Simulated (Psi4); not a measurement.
**M06-L/6-311+G(d,p) run of BCl2F (dichlorofluoroborane)**

What is the vertical ionisation energy of BCl2F (dichlorofluoroborane) at M06-L/6-311+G**? 

The results are computed with Psi4 1.11.

### Step 1. The system as given

BCl2F has 4 atoms, charge 0, and is taken as a singlet. SMILES: `FB(Cl)Cl`. Geometry: relaxed at PBE0-D4/def2-TZVP.

Bond lengths: F1–B2 1.310 Å, B2–Cl3 1.739 Å, B2–Cl4 1.739 Å. Angles: F1–B2–Cl3 119.3°, F1–B2–Cl4 119.3°, Cl3–B2–Cl4 121.5°.

### Step 2. The energy at M06-L/6-311+G(d,p)

File job.json:

```json
{
  "schema_name": "qcschema_input",
  "schema_version": 1,
  "molecule": {
    "schema_name": "qcschema_molecule",
    "schema_version": 2,
    "symbols": ["F", "B", "Cl", "Cl"],
    "geometry": [0.21612798, -2.20213565, -1.47623515, 0.01494773, -0.15233082, -0.1021208, -2.92820622, 0.70634183, 1.0798273, 2.69713051, 1.64810574, 0.49852865],
    "molecular_charge": 0,
    "molecular_multiplicity": 1,
    "fix_symmetry": "c1",
    "fix_com": true,
    "fix_orientation": true
  },
  "driver": "energy",
  "model": {
    "method": "m06-l",
    "basis": "6-311+G**"
  },
  "keywords": {
    "reference": "rks",
    "puream": true,
    "e_convergence": 1e-09,
    "d_convergence": 1e-08,
    "scf_type": "pk",
    "dft_radial_points": 99,
    "dft_spherical_points": 590
  }
}
```

The run is started by

```
$ psi4 --qcschema job.json -n 1 --memory 2200MB
```

stdout, cut to the lines that bear on the results:

```text
[...]
  Running in c1 symmetry.
[...]
  Nuclear repulsion =  181.669072837694472
[...]
  Multiplicity = 1
[...]
  Nalpha       = 24
  Nbeta        = 24
[...]
    Number of basis functions: 104
[...]
   @RKS iter   1: -1045.16596737557302   -1.38343e-01   5.04994e-03 DIIS/ADIIS
[...]
   @RKS iter  11: -1045.26364912799977   -3.86535e-12   2.96230e-09 DIIS
[...]
    Orbital Energies [Eh]
    ---------------------
    Doubly Occupied:
       1A   -101.210174     2A   -101.210173     3A    -24.548402
       4A     -9.431114     5A     -9.431099     6A     -7.138978
       7A     -7.138977     8A     -7.132619     9A     -7.132619
      10A     -7.130644    11A     -7.130644    12A     -6.799238
      13A     -1.239543    14A     -0.846389    15A     -0.817459
      16A     -0.551866    17A     -0.472714    18A     -0.467429
      19A     -0.459001    20A     -0.374667    21A     -0.353511
      22A     -0.336854    23A     -0.324818    24A     -0.304287
[...]
  @RKS Final Energy: -1045.26364912799977
   => Energetics <=
    Nuclear Repulsion Energy =            181.6690728376944719
    One-Electron Energy =               -1804.9833271725144641
    Two-Electron Energy =                 649.1849485323321005
    DFT Exchange-Correlation Energy =     -71.1343433255120630
    Empirical Dispersion Energy =           0.0000000000000000
    VV10 Nonlocal Energy =                  0.0000000000000000
    Total Energy =                      -1045.2636491279997699
[...]
 Multipole Moments:
 ------------------------------------------------------------------------------------
     Multipole            Electronic (a.u.)      Nuclear  (a.u.)        Total (a.u.)
 ------------------------------------------------------------------------------------
 L = 1.  Multiply by 2.5417464519 to convert [e a0] to [Debye]
 Dipole X            :          1.8998888           -1.9083966           -0.0085078
 Dipole Y            :        -19.3580581           19.4447337            0.0866757
 Dipole Z            :        -12.9772300           13.0353308            0.0581008
 Magnitude           :                                                    0.1046936
[...]
```

The result, in JSON:

```text
{
 "driver": "energy",
 "model": {
  "method": "m06-l",
  "basis": "6-311+G**"
 },
 "success": true,
 "return_result": -1045.2636491279998,
 "properties": {
  "calcinfo_nbasis": 104,
  "calcinfo_nmo": 104,
  "calcinfo_nalpha": 24,
  "calcinfo_nbeta": 24,
  "calcinfo_natom": 4,
  "nuclear_repulsion_energy": 181.66907283769447,
  "return_energy": -1045.2636491279998,
  "scf_one_electron_energy": -1804.9833271725145,
  "scf_two_electron_energy": 649.1849485323321,
  "scf_xc_energy": -71.13434332551206,
  "scf_dipole_moment": [-0.008507796115456934, 0.08667565084270379, 0.05810084049399045],
  "scf_total_energy": -1045.2636491279998,
  "scf_iterations": 11
 }
}
```

Wall time 28 s (1 thread of Intel Xeon Platinum 8259CL at 2.50GHz (Skylake/Cascade Lake), shared host); peak memory 1.1 GiB.

### Step 3. The doublet cation: energy and gradient at UM06-L/6-311+G(d,p)

File bcl2f.xyz:

```xyz
4
BCl2F
F      0.114370    -1.165320    -0.781190
B      0.007910    -0.080610    -0.054040
Cl    -1.549540     0.373780     0.571420
Cl     1.427260     0.872140     0.263810
```

File calc.py:

```python
import psi4

psi4.set_memory('2200 MB')
psi4.set_num_threads(1)
psi4.set_output_file('output.dat', False)

with open('bcl2f.xyz') as f:
    atoms = ''.join(f.readlines()[2:])
mol = psi4.geometry('1 2\n' + atoms + 'symmetry c1\nno_reorient\nno_com')

psi4.set_options({
    'reference': 'uks',
    'puream': True,
    'e_convergence': 1e-09,
    'd_convergence': 1e-08,
    'scf_type': 'pk',
    'dft_radial_points': 99,
    'dft_spherical_points': 590,
    'maxiter': 100,
})

E, wfn = psi4.gradient("m06-l/6-311+G**", molecule=mol, return_wfn=True)
psi4.oeprop(wfn, "LOWDIN_CHARGES", "DIPOLE", "WIBERG_LOWDIN_INDICES", title="M06-L")
print('gradient / Eh bohr^-1')
print(E.np.round(6))
print(f'energy = {wfn.energy():.10f} Eh')
for k, v in sorted(psi4.core.scalar_variables().items()):
    print(f'{k:45s} {v:18.10f}')
```

The run is started by

```
$ python calc.py
```

output.dat, cut to the lines that bear on the results:

```text
[...]
  Running in c1 symmetry.
[...]
  Nuclear repulsion =  181.669072785720488
[...]
  Multiplicity = 2
[...]
  Nalpha       = 24
  Nbeta        = 23
[...]
    Number of basis functions: 104
[...]
   @UKS iter   1: -1044.75689922370793    2.70725e-01   4.46811e-03 DIIS/ADIIS
[...]
   @UKS iter  14: -1044.83429263573635   -1.81899e-12   4.36676e-09 DIIS
[...]
   @S^2 Observed:                7.532503308E-01
[...]
  @UKS Final Energy: -1044.83429263573635
   => Energetics <=
    Nuclear Repulsion Energy =            181.6690727857204877
    One-Electron Energy =               -1791.9267292953713877
    Two-Electron Energy =                 636.1871853032458830
    DFT Exchange-Correlation Energy =     -70.7638214293314292
    Empirical Dispersion Energy =           0.0000000000000000
    VV10 Nonlocal Energy =                  0.0000000000000000
    Total Energy =                      -1044.8342926357363467
[...]
  -Total Gradient:
     Atom            X                  Y                   Z
    ------   -----------------  -----------------  -----------------
       1        0.001706608596    -0.017384288515    -0.011653566622
       2       -0.002944804389     0.030007445723     0.020115179035
       3       -0.004197495004    -0.007130069558    -0.003740954517
       4        0.005438093049    -0.005517545974    -0.004737055321
[...]
 Multipole Moments:
 ------------------------------------------------------------------------------------
     Multipole            Electronic (a.u.)      Nuclear  (a.u.)        Total (a.u.)
 ------------------------------------------------------------------------------------
 L = 1.  Multiply by 2.5417464519 to convert [e a0] to [Debye]
 Dipole X            :          1.8188169           -1.9083966           -0.0895797
 Dipole Y            :        -18.5320000           19.4447338            0.9127338
 Dipole Z            :        -12.4234635           13.0353308            0.6118674
 Magnitude           :                                                    1.1024923
[...]
```

The script printed:

```text
gradient / Eh bohr^-1
[[ 0.001707 -0.017384 -0.011654]
 [-0.002945  0.030007  0.020115]
 [-0.004197 -0.00713  -0.003741]
 [ 0.005438 -0.005518 -0.004737]]
energy = -1044.8342926357 Eh
CURRENT ENERGY                                  -1044.8342926357
CURRENT REFERENCE ENERGY                        -1044.8342926357
DD SOLVATION ENERGY                                 0.0000000000
DFT FUNCTIONAL TOTAL ENERGY                     -1044.8342926357
DFT TOTAL ENERGY                                -1044.8342926357
DFT VV10 ENERGY                                     0.0000000000
DFT XC ENERGY                                     -70.7638214293
GRID ELECTRONS ALPHA                               23.9999999559
GRID ELECTRONS BETA                                22.9999999543
GRID ELECTRONS TOTAL                               46.9999999102
NUCLEAR REPULSION ENERGY                          181.6690727857
ONE-ELECTRON ENERGY                             -1791.9267292954
PCM POLARIZATION ENERGY                             0.0000000000
PE ENERGY                                           0.0000000000
SCF ITERATION ENERGY                            -1044.8342926357
SCF ITERATIONS                                     14.0000000000
SCF TOTAL ENERGY                                -1044.8342926357
TWO-ELECTRON ENERGY                               636.1871853032
XC GRID RADIAL POINTS                              99.0000000000
XC GRID SPHERICAL POINTS                          590.0000000000
XC GRID TOTAL POINTS                           227161.0000000000
```

Run time: 58 s. Hardware: 1 thread of Intel Xeon Platinum 8259CL at 2.50GHz (Skylake/Cascade Lake), shared host; peak memory 1.1 GiB.

### Step 4. What came out

At M06-L/6-311+G**:

```
                                          quantity           value
                       singlet BCl2F: total energy  -1045.26365 Eh
                      singlet BCl2F: dipole moment          0.27 D
                        singlet BCl2F: HOMO energy        -8.28 eV
                        singlet BCl2F: LUMO energy        -1.68 eV
                      singlet BCl2F: HOMO–LUMO gap         6.60 eV
                      doublet cation: total energy  -1044.83429 Eh
doublet cation: HOMO energy (highest over α and β)       -15.66 eV
 doublet cation: LUMO energy (lowest over α and β)       -14.99 eV
                              doublet cation: ⟨S²⟩           0.753
          doublet cation: largest force on an atom      1.864 eV/Å
vertical ionisation energy (to the doublet cation)       11.683 eV
```

**Reading.** The vertical ionisation energy comes to 11.68 eV (269 kcal/mol). The negative HOMO energy of the first species, 8.28 eV, lies 3.40 eV below that difference.
